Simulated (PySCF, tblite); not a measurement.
**CH₁₀B₂N₂: geometry, infrared bands, NMR shifts and spin-spin couplings**

What infrared bands, NMR shifts and spin-spin couplings should CH₁₀B₂N₂ (`C[NH+]1[BH2-][NH2+][BH2-]1`) show?

Programs: tblite 0.8.0 and PySCF 2.14.0, with density-fitted response routines of our own. Each step states its level of theory. These are calculated values for one molecule in the gas phase, unless marked as measured. Atoms are numbered from 0 throughout.

## (1) The molecule as given

15 atoms, charge 0, multiplicity 1; geometry from: force field or distance geometry start.

Bonds of the start (Å): C0–N1 1.44, N1–B2 1.52, B2–N3 1.53, N3–B4 1.56, B4–N1 1.54, C0–H5 1.12, C0–H6 1.10, C0–H7 1.11, N1–H8 1.06, B2–H9 1.20, B2–H10 1.18, N3–H11 1.03, N3–H12 1.04, B4–H13 1.18, B4–H14 1.18.

## (2) Geometry optimisation with GFN2-xTB

What the job is given:

```
{"job": {"kind": "relax", "xc": "GFN2-xTB", "basis": "xTB"}, "charge": 0, "multiplicity": 1}
C      1.519800    -0.170600    -0.510300
N      0.551500     0.112600     0.522400
B     -0.530600     1.115900     0.145700
N     -1.249400    -0.071900    -0.508400
B     -0.607900    -0.898100     0.645800
H      1.105600    -0.007100    -1.537900
H      2.446700     0.421400    -0.435600
H      1.817200    -1.241000    -0.470700
H      1.022400     0.340200     1.438700
H     -1.156100     1.441900     1.119700
H     -0.206800     1.978500    -0.583600
H     -0.921500    -0.347000    -1.443600
H     -2.275900     0.045200    -0.425900
H     -0.338500    -2.013500     0.363900
H     -1.180800    -0.698500     1.657900
```

Command:

```sh
> OMP_NUM_THREADS=1 python probes_run.py task.json out
```

This one command runs all jobs of the session in turn.

The program printed:

```text
step      E/eV     max force
  0    -424.51033    3.560
  1    -424.71421    1.332
  2    -424.77149    0.849
  3    -424.86239    0.630
  4    -424.90634    0.634
  5    -424.93269    0.402
  6    -424.94551    0.277
  7    -424.95706    0.337
  8    -424.97223    0.457
  9    -424.98909    0.406
 10    -425.00317    0.312
 11    -425.01526    0.269
 12    -425.02977    0.403
 13    -425.04792    0.476
 14    -425.06569    0.343
 15    -425.07935    0.241
 16    -425.08942    0.266
 17    -425.09889    0.327
 18    -425.10985    0.289
 19    -425.12323    0.330
 20    -425.13996    0.385
 21    -425.15669    0.436
 22    -425.17237    0.374
 23    -425.18596    0.283
 24    -425.18832    0.472
 25    -425.19531    0.222
 26    -425.19970    0.211
 27    -425.20556    0.253
 28    -425.21073    0.166
 29    -425.21451    0.156
 30    -425.21711    0.103
 31    -425.21855    0.073
 32    -425.21962    0.078
 33    -425.22058    0.076
 34    -425.22147    0.094
 35    -425.22229    0.090
 36    -425.22320    0.075
 37    -425.22405    0.078
 38    -425.22487    0.073
 39    -425.22556    0.053
 40    -425.22606    0.050
 41    -425.22640    0.046
 42    -425.22663    0.046
 43    -425.22681    0.040
 44    -425.22695    0.039
 45    -425.22709    0.024
 46    -425.22717    0.022
 47    -425.22730    0.033
 48    -425.22743    0.046
 49    -425.22759    0.043
 50    -425.22770    0.023
 51    -425.22777    0.016
 52    -425.22781    0.015
 53    -425.22784    0.017
 54    -425.22787    0.014
 55    -425.22790    0.012
 56    -425.22792    0.008
```

Along the way: (not every step is listed)

```
step  energy from step 0 (eV)  largest force (eV/Å)
   0                   0.0000                3.5603
   1                  -0.2039                1.3323
   2                  -0.2612                0.8493
   3                  -0.3521                0.6301
   4                  -0.3960                0.6344
   5                  -0.4224                0.4024
   6                  -0.4352                0.2772
   7                  -0.4467                0.3366
   8                  -0.4619                0.4566
  12                  -0.5194                0.4030
  16                  -0.5791                0.2655
  20                  -0.6296                0.3848
  24                  -0.6780                0.4721
  28                  -0.7004                0.1664
  32                  -0.7093                0.0781
  36                  -0.7129                0.0746
  40                  -0.7157                0.0499
  44                  -0.7166                0.0389
  48                  -0.7171                0.0456
  51                  -0.7174                0.0163
  52                  -0.7175                0.0149
  53                  -0.7175                0.0166
  54                  -0.7175                0.0140
  55                  -0.7176                0.0124
  56                  -0.7176                0.0083
```

Close pairs (by a distance rule), those that changed most:

```csv
bond,before (Å),after (Å),change (Å)
N1–B2,1.523,1.590,+0.067
B2–N3,1.535,1.587,+0.053
N1–B4,1.543,1.591,+0.048
N1–H8,1.055,1.013,-0.042
C0–H5,1.120,1.088,-0.032
N3–B4,1.558,1.588,+0.030
N3–H12,1.036,1.011,-0.025
C0–H7,1.112,1.092,-0.019
```

The final coordinates are the input of the step that follows.

## (3) Vibrational analysis with GFN2-xTB

What the job is given:

```
{"job": {"kind": "ir", "xc": "GFN2-xTB", "basis": "xTB"}, "charge": 0, "multiplicity": 1}
C      1.777622    -0.155172    -0.256900
N      0.536144     0.067028     0.469566
B     -0.492274     1.138886    -0.098830
N     -1.636497     0.046951    -0.233553
B     -0.616528    -1.022085     0.346992
H      1.546705    -0.362652    -1.299320
H      2.416436     0.729685    -0.213773
H      2.321335    -1.008405     0.154804
H      0.769569     0.254111     1.436984
H     -0.762031     1.968290     0.708569
H     -0.154907     1.563923    -1.153931
H     -1.945712    -0.131671    -1.179499
H     -2.455603     0.212988     0.335548
H     -0.351740    -1.862384    -0.448119
H     -0.956933    -1.431504     1.409551
```

The program printed:

```text
mode    cm-1     km/mol
  1      58.4     32.11
  2     212.9      0.36
  3     305.5      1.63
  4     356.3      7.48
  5     546.8      0.11
  6     664.4      4.53
  7     737.7      0.56
  8     742.9     18.40
  9     749.5      0.30
 10     832.8     27.66
 11     835.9     13.22
 12     889.0     14.33
 13     921.2     39.65
 14    1001.6     55.30
 15    1005.4      0.19
 16    1021.4    121.10
 17    1056.5     46.30
 18    1076.5      1.47
 19    1083.0     77.07
 20    1084.5    343.30
 21    1149.3      7.21
 22    1163.3     50.24
 23    1232.8    211.90
 24    1235.0      0.26
 25    1338.5     37.02
 26    1415.8      0.49
 27    1486.1      2.18
 28    1493.8      7.11
 29    1526.0     43.64
 30    2476.2    167.22
 31    2483.3    331.01
 32    2494.5    207.36
 33    2501.5    156.30
 34    2973.6     48.48
 35    2982.4     50.86
 36    3039.9     19.93
 37    3405.0      1.88
 38    3449.4      0.00
 39    3450.7      0.01
```

Which atoms move in the most intense modes:

| cm⁻¹ | km/mol | atoms |
| --- | --- | --- |
| 1021 | 121.1 | H11 47 %, H12 22 %, N3 14 % |
| 1083 | 77.1 | H8 22 %, H5 18 % |
| 1084 | 343.3 | H13 18 %, H10 18 %, H14 14 %, H9 13 % |
| 1233 | 211.9 | H13 23 %, H10 23 %, H9 22 %, H14 22 % |
| 2476 | 167.2 | H9 47 %, H14 45 % |
| 2483 | 331.0 | H14 46 %, H9 44 % |
| 2494 | 207.4 | H13 64 %, H10 28 % |
| 2502 | 156.3 | H10 64 %, H13 28 % |

## (4) NMR shieldings: PBE0/pcSseg-1

Same as in step 3 but for these lines:

```diff
@@ -1,2 +1,2 @@
-{"job": {"kind": "ir", "xc": "GFN2-xTB", "basis": "xTB"}, "charge": 0, "multiplicity": 1}
+{"job": {"kind": "nmr", "xc": "PBE0", "basis": "pcSseg-1"}, "charge": 0, "multiplicity": 1}
 C      1.777622    -0.155172    -0.256900
```

Level: GIAO PBE0/pcSseg-1 NMR shielding, non-relativistic, gas phase.

The program printed:

```text
coarse grid: 11584 points
cycle   1  E = -203.0667666959  dE =  4.233e-01  |g| = 3.652e-01  |ddm| = 3.119e+00
cycle   2  E = -203.0773104034  dE = -1.054e-02  |g| = 3.492e-01  |ddm| = 7.296e-01
cycle   3  E = -203.1083417489  dE = -3.103e-02  |g| = 5.914e-02  |ddm| = 3.613e-01
cycle   4  E = -203.1090260227  dE = -6.843e-04  |g| = 2.336e-02  |ddm| = 6.312e-02
cycle   5  E = -203.1091373104  dE = -1.113e-04  |g| = 2.603e-03  |ddm| = 1.391e-02
cycle   6  E = -203.1091385941  dE = -1.284e-06  |g| = 1.064e-03  |ddm| = 3.343e-03
final grid: 109328 points
cycle   7  E = -203.1281051473  dE = -5.078e-05  |g| = 9.077e-03  |ddm| = 3.016e-02
cycle   8  E = -203.1280964560  dE =  8.691e-06  |g| = 1.121e-02  |ddm| = 1.730e-02
cycle   9  E = -203.1281249385  dE = -2.848e-05  |g| = 9.404e-04  |ddm| = 9.097e-03
cycle  10  E = -203.1281251305  dE = -1.920e-07  |g| = 1.705e-04  |ddm| = 6.525e-04
cycle  11  E = -203.1281251360  dE = -5.507e-09  |g| = 4.533e-05  |ddm| = 1.395e-04
cycle  12  E = -203.1281251364  dE = -4.221e-10  |g| = 1.604e-05  |ddm| = 4.853e-05
converged SCF energy = -203.1281251364

GIAO shielding tensors (ppm)
atom      isotropic    diamagn.    paramagn.     s11        s22        s33       span
  0 C      145.107     243.868     -98.761    126.311    127.951    181.059     54.748
  1 N      240.325     320.240     -79.915    226.727    230.399    263.850     37.122
  2 B      111.791     190.993     -79.202     96.782    107.321    131.269     34.487
  3 N      247.934     318.414     -70.480    236.822    239.233    267.748     30.926
  4 B      111.742     190.997     -79.254     96.785    107.225    131.216     34.431
  5 H       29.192      29.712      -0.520     25.791     27.822     33.964      8.173
  6 H       29.252      28.617       0.635     24.880     26.982     35.893     11.012
  7 H       29.249      28.608       0.641     24.871     26.979     35.896     11.025
  8 H       29.955      33.150      -3.194     21.527     28.458     39.881     18.353
  9 H       28.314      31.156      -2.842     24.894     28.673     31.376      6.482
 10 H       28.679      31.300      -2.621     25.028     29.572     31.436      6.408
 11 H       29.934      31.035      -1.101     23.242     26.657     39.904     16.662
 12 H       30.034      30.416      -0.382     23.579     26.091     40.433     16.854
 13 H       28.675      31.302      -2.627     25.022     29.573     31.430      6.408
 14 H       28.310      31.148      -2.838     24.893     28.665     31.372      6.478
```

Wall time 30 s (1 thread of Arm Neoverse N1, shared host); peak memory 0.66 GiB.

The references, computed at this level on geometries of the same kind, shield at (ppm): 1H TMS 31.72, 13C TMS 186.9, 15N NH3 267.7, 11B BF3·OEt2 100.1. Their shielding less the atom's gives the shift. The references are single molecules in the gas phase, so shifts against H2O, NH3, PH3, H3PO4 or CFCl3 are not on the usual liquid scales and can be off by tens of ppm. Atoms listed in one row are averaged.

| atoms | environment | σ (ppm) | δ (ppm) | δ scaled to CDCl3 |
| --- | --- | --- | --- | --- |
| C0 | methyl carbon bonded to N | 145.1 | 41.8 | 38.9 |
| H9, H14 | hydrogen on a boron bonded to 2 N, in a 4-membered ring | 28.31 | 3.40 | – |
| H10, H13 | hydrogen on a boron bonded to 2 N, in a 4-membered ring | 28.68 | 3.04 | – |
| H5, H6, H7 | hydrogen on a methyl carbon bonded to N | 29.23 | 2.49 | 2.45 |
| H11 | hydrogen on a donor nitrogen of a Lewis adduct | 29.93 | 1.78 | – |
| H8 | hydrogen on a donor nitrogen of a Lewis adduct | 29.96 | 1.76 | – |
| H12 | hydrogen on a donor nitrogen of a Lewis adduct | 30.03 | 1.68 | – |
| N1 | donor nitrogen of a Lewis adduct | 240.3 | 27.4 | – |
| N3 | donor nitrogen of a Lewis adduct | 247.9 | 19.8 | – |
| B2, B4 | boron bonded to 2 N, 2 H, in a 4-membered ring | 111.8 | -11.7 | – |

The scaled column applies a straight-line fit of computed shieldings to shifts measured in CDCl3 (root-mean-square error 0.16 ppm for H, 1.9 ppm for C).

Charges from the same density, by scheme (e):

```
 atoms  Mulliken    IAO  Hirshfeld  ESP fit
    C0     -0.08  -0.30      -0.05    -0.44
    N1     -0.55  -0.28      -0.08     0.16
B2, B4      0.07  -0.10       0.03     0.01
    N3     -0.45  -0.42      -0.13    -0.34
```

Mayer bond orders: C0–N1 0.95, N1–B2 0.71, B2–N3 0.73, N3–B4 0.73, B4–N1 0.71.

Ring of atoms N1, B2, N3, B4: NICS(0) -4.8, NICS(1) -0.3, NICS(1)zz 1.9 ppm (means of both faces).

The fields below are evaluated on a grid from the run's orbitals.

Frontier orbitals at PBE0/pcSseg-1, with the share of their density that lies nearest to each atom:

```
orbital  energy (eV)                                    lies on
   HOMO        -7.91  N1 23 %; N3 13 %; H9, H14 about 12 % each
   LUMO         1.10   H11, H12 about 26 % each; H8 7 %; N3 7 %
```

ELF in a plane through or near 6 of the atoms.

Values, 10 rows by 14 columns:
```
0.00 0.00 0.00 0.00 0.00 0.00 0.00 0.00 0.00 0.00 0.00 0.00 0.00 0.00
0.00 0.00 0.00 0.00 0.00 0.00 0.01 0.02 0.01 0.00 0.00 0.00 0.00 0.00
0.00 0.00 0.00 0.01 0.00 0.01 0.43 0.63 0.26 0.04 0.00 0.00 0.00 0.00
0.00 0.00 0.20 0.99 0.93 0.02 0.37 0.80 0.32 0.14 0.03 0.00 0.00 0.00
0.00 0.00 0.25 0.97 0.94 0.39 0.47 0.37 0.53 0.79 0.65 0.44 0.00 0.00
0.00 0.00 0.04 0.62 0.39 0.50 0.61 0.44 0.73 0.35 0.92 0.81 0.01 0.00
0.00 0.00 0.44 1.00 0.98 0.13 0.22 0.29 0.14 0.49 0.17 0.05 0.00 0.00
0.00 0.00 0.01 0.77 0.42 0.01 0.59 0.90 0.56 0.08 0.00 0.00 0.00 0.00
0.00 0.00 0.00 0.00 0.00 0.00 0.11 0.18 0.07 0.01 0.00 0.00 0.00 0.00
0.00 0.00 0.00 0.00 0.00 0.00 0.00 0.00 0.00 0.00 0.00 0.00 0.00 0.00
```
The map spans 10.2 Å across and 8.7 Å up, centred on the molecule. Atoms in the plane (x, y in Å): C0 (-1.8, 0.0), B2 (0.6, -1.1), N3 (1.6, 0.0), B4 (0.6, 1.1), H6 (-2.4, -0.9), H7 (-2.4, 0.9).

On the surface of density 0.002 e/bohr³ the electrostatic potential runs from -1.01 to 1.72 V.

(Part 1 of 2 ends here.)
